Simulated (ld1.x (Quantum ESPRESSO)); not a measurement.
# Ta: generating and testing a PAW potential

Aim: build the potential from the settings below, then test how well it stands in for the atom: other configurations, scattering, ghost states and the plane-wave cutoff that it needs.

Program: ld1.x (Quantum ESPRESSO) 7.5. Reference atom: PBE, scalar-relativistic, spherical and spin-unpolarised. All values are calculated.

## (1) The design

Typed settings, in words:

```json
{
  "element": "tantalum (Ta, Z = 73)",
  "type": "PAW",
  "frozen core": "[Kr] 4d10 4f14",
  "valence charge": "13",
  "reference configuration": "5s2 5p6 5d3 6s2 6p0",
  "partial waves": "5s (bound): rcut 1.40, rcutus 1.50 bohr; 6s (bound): rcut 1.40, rcutus 1.50 bohr; 5p (bound): rcut 2.25, rcutus 2.45 bohr; 6p (bound, empty): rcut 2.25, rcutus 2.45 bohr; 5d (bound): rcut 2.40, rcutus 2.95 bohr; 5d channel at 4.15 Ry: rcut 2.40, rcutus 2.95 bohr",
  "local potential": "all-electron potential smoothed inside 1.45 bohr (lloc = -1)",
  "core correction": "not asked for",
  "augmentation charge": "BESSEL, radius 1.10 bohr"
}
```

The outer shells as boxes (Hund's rule for the drawing; the calculation is spin-unpolarised):

```
[Kr] core
4d [↑↓][↑↓][↑↓][↑↓][↑↓]
4f [↑↓][↑↓][↑↓][↑↓][↑↓][↑↓][↑↓]
5s [↑↓]
5p [↑↓][↑↓][↑↓]
5d [↑ ][↑ ][↑ ][  ][  ]
6s [↑↓]
6p [  ][  ][  ]
```

An earlier all-electron run gives the scale for the radii.

All-electron outer shells of the reference configuration (PBE, scalar-relativistic, ld1.x):

| shell | level (eV) | outermost node (bohr) | outermost maximum (bohr) |
| --- | --- | --- | --- |
| 4d | -222.19 | 0.22 | 0.46 |
| 5s | -73.00 | 0.54 | 0.98 |
| 5p | -39.40 | 0.58 | 1.13 |
| 4f | -24.70 | – | 0.44 |
| 6s | -5.44 | 1.32 | 2.78 |
| 5d | -3.59 | 0.65 | 1.58 |
| 6p | -1.39 | 1.60 | 3.89 |

## (2) Generation

File Ta.in:

```
 &input
   title='Ta', zed=73., rel=1, dft='PBE', iswitch=3,
   config='[Xe] 4f14 5d3 6s2 6p0',
   nld=3, rlderiv=3.20, eminld=-7.0, emaxld=5.0, deld=0.02
 /
 &inputp
   pseudotype=3, lpaw=.true., tm=.true., lloc=-1, rcloc=1.45,
   nlcc=.false.,
   which_augfun='BESSEL', rmatch_augfun=1.10,
   file_pseudopw='Ta.UPF', file_wfcaegen='ae.wfc', file_wfcncgen='nc.wfc', file_beta='beta', file_chi='chi', file_wfcusgen='us.wfc'
 /
6
5S  1  0   2.00   0.00  1.40  1.50  0.0
6S  2  0   2.00   0.00  1.40  1.50  0.0
5P  2  1   6.00   0.00  2.25  2.45  0.0
6P  3  1   0.00   0.00  2.25  2.45  0.0
5D  3  2   3.00   0.00  2.40  2.95  0.0
5D  3  2   0.00   4.15  2.40  2.95  0.0
 &test
   configts(1)='5s2 5p6 5d3 6s2 6p0'
 /
```

Started as:

```bash
$ ld1.x < Ta.in > Ta.out
```

The output, Ta.out (without the banner and most projector matrices):

```text
     Program LD1 v.7.5
     --------------------------- All-electron run ----------------------------

     Ta
     scalar relativistic calculation

     atomic number is 73.00
     dft =PBE   lsd =0 sic =0 latt =0  beta=0.20 tr2=1.0E-14
     Exchange-correlation= PBE
                           (   1   4   3   4   0   0   0)
     mesh =1273 r(mesh) = 100.43799 a.u. xmin = -7.00 dx = 0.01250
     1 Ry =  13.60569312 eV, c = 137.03599908

     n l     nl                  e(Ry)          e(Ha)          e(eV)
     1 0     1S 1( 2.00)     -4951.7605     -2475.8802    -67372.1337
     2 0     2S 1( 2.00)      -850.7551      -425.3776    -11575.1131
     2 1     2P 1( 6.00)      -745.4767      -372.7383    -10142.7271
     3 0     3S 1( 2.00)      -194.8940       -97.4470     -2651.6676
     3 1     3P 1( 6.00)      -163.5864       -81.7932     -2225.7059
     4 0     4S 1( 2.00)       -39.7359       -19.8680      -540.6347
     4 1     4P 1( 6.00)       -29.4680       -14.7340      -400.9329
     3 2     3D 1(10.00)      -127.0809       -63.5405     -1729.0238
     5 0     5S 1( 2.00)        -5.3656        -2.6828       -73.0021
     5 1     5P 1( 6.00)        -2.8957        -1.4479       -39.3986
     4 2     4D 1(10.00)       -16.3309        -8.1655      -222.1936
     4 3     4F 1(14.00)        -1.8157        -0.9079       -24.7045
     5 2     5D 1( 3.00)        -0.2639        -0.1320        -3.5906
     6 0     6S 1( 2.00)        -0.4000        -0.2000        -5.4422
     6 1     6P 1( 0.00)        -0.1023        -0.0511        -1.3912

     final scf error:  1.8E-15 reached in  29 iterations

     Etot =  -31209.127620 Ry,  -15604.563810 Ha, -424621.813034 eV

     Ekin =   34296.311234 Ry,   17148.155617 Ha,  466625.085903 eV
     Encl =  -77083.937461 Ry,  -38541.968731 Ha,-1048780.397810 eV
     Eh   =   12208.679052 Ry,    6104.339526 Ha,  166107.540615 eV
     Exc  =    -630.180445 Ry,    -315.090222 Ha,   -8574.041741 eV

     normalization and overlap integrals

     s(1S/1S) =  1.000000  <r> =   0.0187  <r2> =    0.0005  r(max) =   0.0116
     s(2S/2S) =  1.000000  <r> =   0.0789  <r2> =    0.0074  r(max) =   0.0670
     s(2P/2P) =  1.000000  <r> =   0.0706  <r2> =    0.0061  r(max) =   0.0549
     s(3S/3S) =  1.000000  <r> =   0.2048  <r2> =    0.0479  r(max) =   0.1891
     s(3P/3P) =  1.000000  <r> =   0.2049  <r2> =    0.0487  r(max) =   0.1868
     s(4S/4S) =  1.000000  <r> =   0.4587  <r2> =    0.2376  r(max) =   0.4262
     s(4P/4P) =  1.000000  <r> =   0.4877  <r2> =    0.2706  r(max) =   0.4480
     s(3D/3D) =  1.000000  <r> =   0.1856  <r2> =    0.0404  r(max) =   0.1529
     s(5S/5S) =  1.000000  <r> =   1.1000  <r2> =    1.3609  r(max) =   0.9847
     s(5P/5P) =  1.000000  <r> =   1.2940  <r2> =    1.9028  r(max) =   1.1298
     s(4D/4D) =  1.000000  <r> =   0.5231  <r2> =    0.3173  r(max) =   0.4593
     s(4F/4F) =  1.000000  <r> =   0.6395  <r2> =    0.5210  r(max) =   0.4424
     s(5D/5D) =  1.000000  <r> =   2.2575  <r2> =    6.3202  r(max) =   1.5833
     s(6S/6S) =  1.000000  <r> =   3.2994  <r2> =   12.4368  r(max) =   2.7789
     s(6P/6P) =  1.000000  <r> =   4.9596  <r2> =   28.8401  r(max) =   3.8944

     ------------------------ End of All-electron run ------------------------

     --------------------- Generating PAW atomic setup --------------------

      Generating local potential from pseudized AE potential:
      Matching radius rcloc =   1.4500

      Local pseudo, rcloc= 1.433 Estimated cut-off energy=    12.20 Ry

      Computing core charge for PAW:

       r > 0.88 : true rho core
       r < 0.88 : rho core = a sin(br)/r    a=  32.74  b=   3.01

      Integrated core pseudo-charge :  13.46
      Wfc-us  5S rcutus= 1.506  Estimated cut-off energy=    23.28 Ry
      Wfc-us  6S rcutus= 1.506  Estimated cut-off energy=    43.41 Ry
      Wfc-us  5P rcutus= 2.422  Estimated cut-off energy=    15.00 Ry
      Wfc-us  6P rcutus= 2.422  Estimated cut-off energy=    28.13 Ry
      Wfc-us  5D rcutus= 2.958  Estimated cut-off energy=    13.32 Ry
      Wfc-us  5D rcutus= 2.958  Estimated cut-off energy=    16.57 Ry

     Required augmentation: BESSEL   radius:    1.100000
     Suggested rho cutoff for augmentation:  81.77 Ry

     Estimated PAW energy = -726.420955 Ryd

     The PAW screened D coefficients
    16.21745     5.04684     0.00000     0.00000     0.00000     0.00000
     5.04684     1.59767     0.00000     0.00000     0.00000     0.00000
     0.00000     0.00000    -0.69669     1.68632     0.00000     0.00000
     0.00000     0.00000     1.68632     1.52530     0.00000     0.00000
     0.00000     0.00000     0.00000     0.00000    -0.13798     0.09327
     0.00000     0.00000     0.00000     0.00000     0.09327     0.59682

     The PAW descreened D coefficients (US)
     1.56630     0.35974     0.00000     0.00000     0.00000     0.00000
     0.35974     0.07866     0.00000     0.00000     0.00000     0.00000
     0.00000     0.00000    11.25226    -2.83353     0.00000     0.00000
     0.00000     0.00000    -2.83353    -4.56189     0.00000     0.00000
     0.00000     0.00000     0.00000     0.00000     7.90071     5.97826
     0.00000     0.00000     0.00000     0.00000     5.97826     1.78705

     ------------------- End of pseudopotential generation -------------------

     [... the all-electron block is printed once more ...]


     Computing logarithmic derivative in   3.20852
     Computing logarithmic derivative in   3.20852
     Computing the partial wave expansion
     R is outside the sphere for l=    0 j= 0.00
     R is outside the sphere for l=    0 j= 0.00
     R is outside the sphere for l=    1 j= 0.00
     R is outside the sphere for l=    1 j= 0.00
     R is outside the sphere for l=    2 j= 0.00
     R is outside the sphere for l=    2 j= 0.00

     ---------------------- Testing the pseudopotential ----------------------

     Ta
     scalar relativistic calculation

     atomic number is 73.00   valence charge is 13.00
     dft = SLA  PW   PBX  PBC   lsd =0 sic =0 latt =0  beta=0.20 tr2=1.0E-14
     mesh =1273 r(mesh) = 100.43799 xmin = -7.00 dx = 0.01250

     n l     nl             e AE (Ry)        e PS (Ry)    De AE-PS (Ry)
     1 0     5S   1( 2.00)       -5.36556       -5.36551       -0.00004
     2 1     5P   1( 6.00)       -2.89574       -2.89571       -0.00003
     3 2     5D   1( 3.00)       -0.26390       -0.26389       -0.00001
     2 0     6S   1( 2.00)       -0.40000       -0.39998       -0.00002
     3 1     6P   1( 0.00)       -0.10225       -0.10225       -0.00000

     eps = 3.1E-16  iter = 11

     Etot =  -31209.127620 Ry,  -15604.563810 Ha, -424621.813034 eV
     Etotps =  -726.420886 Ry,    -363.210443 Ha,   -9883.459658 eV

     Ekin =     226.221246 Ry,     113.110623 Ha,    3077.896850 eV
     Encl =    -412.598534 Ry,    -206.299267 Ha,   -5613.689030 eV
     Ehrt =      90.136946 Ry,      45.068473 Ha,    1226.375621 eV
     Ecxc =    -630.180544 Ry,    -315.090272 Ha,   -8574.043099 eV

     ---------------------- End of pseudopotential test ----------------------
```

It took 2.4 s on 1 thread of Neoverse-V1, shared host. This counts the later configuration tests of the new file too.

Partial waves on a coarse radial grid (AE all-electron, PS pseudo):

| r (bohr) | 6p AE | 6p PS | 5d AE | 5d PS |
| --- | --- | --- | --- | --- |
| 0.148 | 0.0774 | 0.0375 | 0.1696 | 0.0010 |
| 0.295 | -0.0744 | 0.1399 | -0.2040 | 0.0075 |
| 0.443 | -0.0973 | 0.2839 | -0.2843 | 0.0245 |
| 0.590 | 0.0149 | 0.4337 | -0.0983 | 0.0548 |
| 0.738 | 0.1257 | 0.5563 | 0.1470 | 0.1002 |
| 0.885 | 0.1856 | 0.6228 | 0.3570 | 0.1591 |
| 1.033 | 0.1953 | 0.6203 | 0.5121 | 0.2290 |
| 1.180 | 0.1678 | 0.5509 | 0.6131 | 0.3046 |
| 1.328 | 0.1170 | 0.4294 | 0.6718 | 0.3809 |
| 1.475 | 0.0545 | 0.2811 | 0.6982 | 0.4512 |
| 1.623 | -0.0127 | 0.1291 | 0.7024 | 0.5111 |
| 1.770 | -0.0789 | -0.0050 | 0.6914 | 0.5559 |
| 1.918 | -0.1421 | -0.1126 | 0.6705 | 0.5839 |
| 2.065 | -0.1998 | -0.1921 | 0.6437 | 0.5947 |
| 2.213 | -0.2521 | -0.2514 | 0.6134 | 0.5899 |
| 2.360 | -0.2981 | -0.2981 | 0.5816 | 0.5729 |
| 2.508 | -0.3385 | -0.3385 | 0.5492 | 0.5471 |
| 2.655 | -0.3729 | -0.3729 | 0.5171 | 0.5171 |
| 2.802 | -0.4019 | -0.4019 | 0.4858 | 0.4859 |
| 2.950 | -0.4260 | -0.4260 | 0.4552 | 0.4552 |
| 3.098 | -0.4454 | -0.4454 | 0.4258 | 0.4258 |
| 3.245 | -0.4605 | -0.4605 | 0.3978 | 0.3978 |
| 3.393 | -0.4718 | -0.4718 | 0.3709 | 0.3709 |
| 3.540 | -0.4794 | -0.4794 | 0.3457 | 0.3457 |
| 3.688 | -0.4841 | -0.4841 | 0.3216 | 0.3216 |
| 3.835 | -0.4860 | -0.4860 | 0.2991 | 0.2991 |

## (3) Transferability test

File Ta.test.in:

```
 &input
   title='Ta', zed=73., rel=1, dft='PBE', iswitch=2,
   config='[Xe] 4f14 5d3 6s2 6p0'
 /
 &test
   file_pseudo='Ta.UPF', nconf=8,
   configts(1)='5s2 5p6 5d3 6s2 6p0',
   configts(2)='5s2 5p6 5d3 6s1 6p0',
   configts(3)='5s2 5p6 5d3 6s0 6p0',
   configts(4)='5s2 5p6 5d2 6s0 6p0',
   configts(5)='5s2 5p6 5d2 6s2 6p1',
   configts(6)='5s1 5p6 5d3 6s2 6p0',
   configts(7)='5s2 5p6 5d3 6s0 6p2',
   configts(8)='5s2 5p6 5d2 6s2 6p0'
 /
```

Started as:

```bash
$ ld1.x < Ta.test.in > Ta.test.out
```

Ta.test.out, the pseudopotential blocks, each with the warnings that came before it, cut to the lines that bear on the results:

```text
     ---------------------- Testing the pseudopotential ----------------------

     Ta
     scalar relativistic calculation

     atomic number is 73.00   valence charge is 13.00
     dft =SLA  PW   PBX  PBC   lsd =0 sic =0 latt =0  beta=0.20 tr2=1.0E-14
     mesh =1273 r(mesh) = 100.43799 xmin = -7.00 dx = 0.01250

     n l     nl             e AE (Ry)        e PS (Ry)    De AE-PS (Ry)
     1 0     5S   1( 2.00)       -5.36556       -5.36551       -0.00004
     2 1     5P   1( 6.00)       -2.89574       -2.89571       -0.00003
     3 2     5D   1( 3.00)       -0.26390       -0.26389       -0.00001
     2 0     6S   1( 2.00)       -0.40000       -0.39998       -0.00002
     3 1     6P   1( 0.00)       -0.10225       -0.10225       -0.00000

     eps = 2.8E-16  iter = 11

     Etot =  -31209.127623 Ry,  -15604.563811 Ha, -424621.813070 eV
     Etotps =  -726.420886 Ry,    -363.210443 Ha,   -9883.459658 eV

     Ekin =     226.221246 Ry,     113.110623 Ha,    3077.896850 eV
     Encl =    -412.598534 Ry,    -206.299267 Ha,   -5613.689030 eV
     Ehrt =      90.136946 Ry,      45.068473 Ha,    1226.375621 eV
     Ecxc =    -630.180544 Ry,    -315.090272 Ha,   -8574.043099 eV

     ---------------------- End of pseudopotential test ----------------------

     Warning: n=2, l=1 expected 0 nodes, found 1
     ---------------------- Testing the pseudopotential ----------------------

     Ta
     [...]
     n l     nl             e AE (Ry)        e PS (Ry)    De AE-PS (Ry)
     1 0     5S   1( 2.00)       -5.89499       -5.89184       -0.00315
     2 1     5P   1( 6.00)       -3.42663       -3.42472       -0.00191
     3 2     5D   1( 3.00)       -0.77071       -0.77019       -0.00051
     2 0     6S   1( 1.00)       -0.85403       -0.85356       -0.00047
     3 1     6P   1( 0.00)       -0.48603       -0.48557       -0.00046

     eps = 6.5E-15  iter = 33

     Etot =  -31208.505287 Ry,  -15604.252643 Ha, -424613.345757 eV
     Etotps =  -725.798504 Ry,    -362.899252 Ha,   -9874.991721 eV
     dEtot_ae =       0.622336 Ry
     dEtot_ps =       0.622382 Ry,   Delta E=      -0.000046 Ry

     [...]
     ---------------------- End of pseudopotential test ----------------------
```

6 tests gave no usable energy difference (5s2 5p6 5d3 6s0 6p0; 5s2 5p6 5d2 6s0 6p0; 5s2 5p6 5d2 6s2 6p1; 5s1 5p6 5d3 6s2 6p0; others); the test run stopped with "negative rho".

Energies count from the reference configuration 5s2 5p6 5d3 6s2 6p0; the error is all-electron less pseudo. A star marks tests that logged a warning. The frozen-core shift comes from a second all-electron run, not shown, with the core orbitals held at their reference shape; it is that run's ΔE less the relaxed one.

```tsv
valence configuration	charge	ΔE all-electron (eV)	error AE − PS (meV)	frozen-core shift (meV)
5s2 5p6 5d3 6s1 6p0 *	+1	8.467	-0.6	+3.1
```

## (4) Logarithmic derivatives

Taken from the files of the generation run. The phase is arctan(r·u′/u) with u = r·R, unwrapped, with energies in Ry. A pole is an energy at which the radial function vanishes at the test radius. The pseudo phase is shifted by a multiple of π to meet the all-electron one at the reference energy. Levels narrower than the energy grid can be missing from the poles. Left out: p, where the overlap operator is not positive , so their phases aren't trusted. The last column is the largest difference on the grid between −1 and +1 Ry.

| channel | radius (bohr) | reference (Ry) | poles AE | poles PS | window around the reference with phases within 0.05 rad (Ry) | largest difference near zero (rad) |
| --- | --- | --- | --- | --- | --- | --- |
| s | 3.21 | -0.40 | -5.37, 0.82 | -5.37, 0.82 | below 3.1 | 0.000 |
| d | 3.21 | -0.26 | 0.04, 4.08 | 0.04, 4.08 | below 1.5 | 0.008 |

Phases (rad) along the scan:

| E (Ry) | d AE | d PS | s AE | s PS |
| --- | --- | --- | --- | --- |
| -7.00 | 1.452 | 1.452 | 1.446 | 1.446 |
| -6.48 | 1.448 | 1.448 | 1.440 | 1.440 |
| -5.96 | 1.442 | 1.442 | 1.433 | 1.433 |
| -5.44 | 1.436 | 1.436 | 1.417 | 1.417 |
| -4.92 | 1.429 | 1.429 | -1.722 | -1.722 |
| -4.40 | 1.421 | 1.420 | -1.734 | -1.734 |
| -3.88 | 1.410 | 1.410 | -1.747 | -1.747 |
| -3.36 | 1.398 | 1.397 | -1.765 | -1.765 |
| -2.84 | 1.382 | 1.381 | -1.789 | -1.789 |
| -2.32 | 1.359 | 1.359 | -1.824 | -1.824 |
| -1.80 | 1.326 | 1.325 | -1.884 | -1.884 |
| -1.28 | 1.266 | 1.265 | -2.012 | -2.012 |
| -0.76 | 1.090 | 1.088 | -2.477 | -2.477 |
| -0.24 | -1.086 | -1.086 | -4.099 | -4.099 |
| 0.28 | -1.695 | -1.698 | -4.568 | -4.568 |
| 0.80 | -1.877 | -1.885 | -4.708 | -4.708 |
| 1.32 | -2.213 | -2.242 | -4.790 | -4.790 |
| 1.84 | -3.507 | -3.577 | -4.865 | -4.867 |
| 2.36 | -4.341 | -4.353 | -4.969 | -4.974 |
| 2.88 | -4.548 | -4.551 | -5.195 | -5.220 |
| 3.40 | -4.640 | -4.641 | -6.132 | -6.305 |
| 3.92 | -4.698 | -4.698 | -7.332 | -7.402 |
| 4.44 | -4.743 | -4.743 | -7.612 | -7.645 |
| 4.96 | -4.786 | -4.788 | -7.717 | -7.743 |

## (5) Plane-wave convergence, by spherical Bessel functions

This step uses the generator's waves and projectors in a separate script. Basis: spherical Bessel functions vanishing at 20 bohr, q² up to the cutoff; potential fixed at the reference.

No cutoffs are read. The overlap operator is not positive in p (lowest eigenvalue -0.444), so the test is not defined there. The ghost test is not conclusive.

## (6) Summary of results

| quantity | value |
| --- | --- |
| cutoffs | not determined |
| bound ghosts | not determined |
| largest test error (AE − PS) | -0.6 meV, for 5s2 5p6 5d3 6s1 6p0 (this test logged a warning) (6 tests unsolved) |
| largest phase difference near zero energy, channels read | 0.008 rad |
| lowest eigenvalue of the overlap (Bessel basis) | -0.444 (p) |

The overlap operator is not positive definite in p, so a plane-wave run would break down once the basis is large enough. By total energies transferability is very good where solved: the largest error is 0.6 meV on 8.5 eV, for 5s2 5p6 5d3 6s1 6p0. The test run broke off, so the later configurations were never tried; the verdict rests on few tests. No cutoffs are read. Ghosts could not be judged. Near zero energy the phases of the channels with partial waves that could be evaluated agree within 0.008 rad. Note that the frozen 4f shell (-25 eV) lies no deeper than the valence 5s shell (-73 eV). These are tests on the free atom; a crystal test is still owed.
